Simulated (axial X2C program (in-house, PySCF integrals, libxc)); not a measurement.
# A two-component session on PdSr⁺: EOM-IP-CCSD levels

Wanted for PdSr⁺: EOM-IP-CCSD levels, at the two-component level.

Program: an in-house X2C program for linear molecules on PySCF integrals. Level of theory: two-component X2C with atomic mean-field terms, Pd dyall-cv3z, Sr dyall-cv3z. These are calculated values, not measurements.

**1. Input**

task.json

```json
{"zs": [46, 38], "q": 1, "bas": ["dyall-cv3z", "dyall-cv3z"], "r0": 3.05, "eom": "ip", "rq": 0, "thr": -2.0, "nmax": 95, "grid": [1, 0.96, 1.045, 0.92, 1.09, 1.15]}
```

Keys: zs atomic numbers; q charge; bas basis sets; r0 starting distance in Å; eom kind of EOM run; thr threshold in hartree for freezing inner shells (an s shell follows its p shell); nmax most natural virtual spinors; grid distances as factors.

Run with:

```bash
> python soeom.py task.json out
```

Nuclei are Gaussian, cores are contracted, and the Gaunt term is on.

**2. EOM-IP-CCSD at 2.466 Å**

Reference: the closed shell PdSr; 20 electrons correlated, 82 virtual spinors; roots sought by Ω: 1/2: 4, 3/2: 3, 5/2: 1.

Output:

```text
two-component X2C + atomic mean field  HF
basis functions 283  fitting functions 1355  grid points 5801
iter        total energy     max residual
   1      -8216.857391552     4.74e-01
   2      -8216.900391782     1.06e-02
   3      -8216.903470108     8.19e-02
   4      -8216.907097622     2.37e-02
   5      -8216.907534776     2.03e-03
   6      -8216.907628778     3.70e-03
   7      -8216.907640519     7.36e-04
   8      -8216.907642074     1.19e-04
   9      -8216.907642235     9.68e-05
  10      -8216.907642260     2.00e-05
  11      -8216.907642264     1.13e-05
  12      -8216.907642265     5.28e-06
  13      -8216.907642265     4.94e-07
converged
one-electron -12100.10365492  Coulomb 3758.90753678  exact exchange -246.86266595  xc functional 0.00000000  nuclear repulsion 375.10209436  atomic mean-field constant -3.95095254
correlated 20  virtual 354  natural virtual 82  E(MP2) -0.679314358  MP2 remainder -0.107326874
iter   CCSD correlation   residual
   1     -0.526325275   2.32e-01
   2     -0.543843070   1.32e-01
   3     -0.549221352   4.76e-02
   4     -0.549983823   2.90e-02
   5     -0.550169179   1.32e-02
   6     -0.550412056   4.57e-03
   7     -0.550452665   1.58e-03
   8     -0.550433389   5.75e-04
   9     -0.550459599   2.18e-04
  10     -0.550451708   9.32e-05
  11     -0.550454306   5.30e-05
  12     -0.550453836   3.04e-05
  13     -0.550453524   1.63e-05
  14     -0.550453423   8.30e-06
  15     -0.550453404   4.06e-06
(T) -0.021416284  T1 0.0554  D1 0.1504  max T2 0.135
EOM-IP-CCSD roots
2*Omega      energy/Eh   energy/eV  one-particle weight
    1       0.21419340      5.8285      0.975
    1       0.30168644      8.2093      0.856
    1       0.31612400      8.6022      0.840
    1       0.33690444      9.1676      0.031
    3       0.29214826      7.9498      0.862
    3       0.30689324      8.3510      0.853
    3       0.37003268     10.0691      0.018
    5       0.28278617      7.6950      0.864
```

T1 in the output is the amplitude norm over the root of the electron number; divide by √2 for the Lee–Taylor value.

```csv
Ω,vertical IE (eV),above lowest (cm⁻¹),spinor,weight
1/2,5.828,0,"63% Sr sσ, 30% Pd sσ",0.97
5/2,7.695,15050,99% Pd dδ,0.86
3/2,7.950,17110,"76% Pd dδ, 22% Pd dπ",0.86
1/2,8.209,19200,"50% Pd dσ, 44% Pd dπ",0.86
3/2,8.351,20350,"72% Pd dπ, 24% Pd dδ",0.85
1/2,8.602,22370,"50% Pd dπ, 44% Pd dσ",0.84
```

Run time: 16 s. Hardware: 1 thread of Arm Neoverse V2, shared host; peak memory 1.2 GiB.

**3. EOM-IP-CCSD at 2.367 Å**

```csv
Ω,vertical IE (eV),above lowest (cm⁻¹),spinor,weight
1/2,5.846,0,"62% Sr sσ, 31% Pd sσ",0.98
5/2,7.937,16870,99% Pd dδ,0.87
3/2,8.210,19070,"82% Pd dδ, 16% Pd dπ",0.87
1/2,8.491,21330,"58% Pd dσ, 35% Pd dπ",0.86
3/2,8.659,22690,"77% Pd dπ, 17% Pd dδ",0.85
1/2,8.886,24510,"59% Pd dπ, 34% Pd dσ",0.82
```

Wall time 21 s (1 thread of Arm Neoverse V2, shared host); peak memory 1.3 GiB.

**4. EOM-IP-CCSD at 2.577 Å**

```csv
Ω,vertical IE (eV),above lowest (cm⁻¹),spinor,weight
1/2,5.806,0,"64% Sr sσ, 27% Pd sσ, 7% Pd pσ",0.97
5/2,7.479,13490,99% Pd dδ,0.86
3/2,7.709,15350,"67% Pd dδ, 31% Pd dπ",0.86
1/2,7.940,17210,"52% Pd dπ, 42% Pd dσ",0.85
3/2,8.075,18300,"64% Pd dπ, 33% Pd dδ",0.85
1/2,8.340,20440,"52% Pd dσ, 43% Pd dπ",0.85
```

Run time: 20 s. Hardware: 1 thread of Arm Neoverse V2, shared host; peak memory 1.3 GiB.

**5. EOM-IP-CCSD at 2.269 Å**

```csv
Ω,vertical IE (eV),above lowest (cm⁻¹),spinor,weight
1/2,5.858,0,"61% Sr sσ, 33% Pd sσ",0.98
5/2,8.238,19200,99% Pd dδ,0.88
3/2,8.524,21510,"87% Pd dδ, 11% Pd dπ",0.87
1/2,8.815,23850,"67% Pd dσ, 24% Pd dπ",0.85
3/2,9.033,25610,"81% Pd dπ, 13% Pd dδ",0.84
```

Wall time 21 s (1 thread of Arm Neoverse V2, shared host); peak memory 1.3 GiB.

**6. EOM-IP-CCSD at 2.688 Å**

```csv
Ω,vertical IE (eV),above lowest (cm⁻¹),spinor,weight
1/2,5.784,0,"64% Sr sσ, 25% Pd sσ, 8% Pd pσ",0.97
5/2,7.314,12340,99% Pd dδ,0.85
3/2,7.515,13960,"57% Pd dδ, 41% Pd dπ",0.85
1/2,7.719,15610,"57% Pd dπ, 37% Pd dσ",0.85
3/2,7.864,16780,"55% Pd dπ, 43% Pd dδ",0.85
1/2,8.128,18900,"57% Pd dσ, 38% Pd dπ",0.84
```

It took 20 s on 1 thread of Arm Neoverse V2, shared host; peak memory 1.3 GiB.

**7. EOM-IP-CCSD at 2.836 Å**

```csv
Ω,vertical IE (eV),above lowest (cm⁻¹),spinor,weight
1/2,5.757,0,"65% Sr sσ, 22% Pd sσ, 9% Pd pσ",0.98
5/2,7.157,11290,100% Pd dδ,0.84
3/2,7.316,12570,"53% Pd dπ, 45% Pd dδ",0.84
1/2,7.491,13980,"61% Pd dπ, 34% Pd dσ",0.84
3/2,7.665,15390,"55% Pd dδ, 44% Pd dπ",0.84
1/2,7.907,17340,"59% Pd dσ, 36% Pd dπ",0.84
```

It took 20 s on 1 thread of Arm Neoverse V2, shared host; peak memory 1.3 GiB.

**8. Curves of the states**

Energies in eV from the lowest point of the lowest state; states are followed by energy order within each Ω.

```csv
R (Å),(1)Ω=1/2,(1)Ω=5/2,(1)Ω=3/2,(2)Ω=1/2,(2)Ω=3/2
2.269,0.2688,2.6491,2.9355,3.2262,3.4442
2.367,0.0984,2.1898,2.4624,2.7435,2.9116
2.466,0.0176,1.8841,2.1388,2.3984,2.5400
2.577,0.0000,1.6730,1.9029,2.1339,2.2688
2.688,0.0355,1.5652,1.7662,1.9704,2.1157
2.836,0.1343,1.5335,1.6931,1.8678,2.0424
```

Constants where the minimum is well bracketed (masses 105.903 and 87.906 u):

```csv
state,Te (cm⁻¹),Re (Å),ωe (cm⁻¹)
(1)Ω=1/2,0,2.551,162.4
```

**9. Summary of results**

| quantity | value |
| --- | --- |
| lowest root at 2.466 Å | Ω = 1/2, 5.828 eV |
| next root | Ω = 5/2, about 15050 cm⁻¹ higher |
| T1 of the reference | 0.039 |
| lowest state, Re and ωe | 2.551 Å, 162.4 cm⁻¹ |

In words: The first ionisation of PdSr costs 5.83 eV and empties a spinor of 63% Sr sσ, 30% Pd sσ. Errors of 0.1 to 0.3 eV are usual at this size, and roots led by higher excitations are left out, so the list is incomplete, and low states of that kind can be missing. The reference has multireference character, which lowers the reliability. The bond is 0.040 Å longer than in the closed-shell reference at CCSD (2.511 Å).
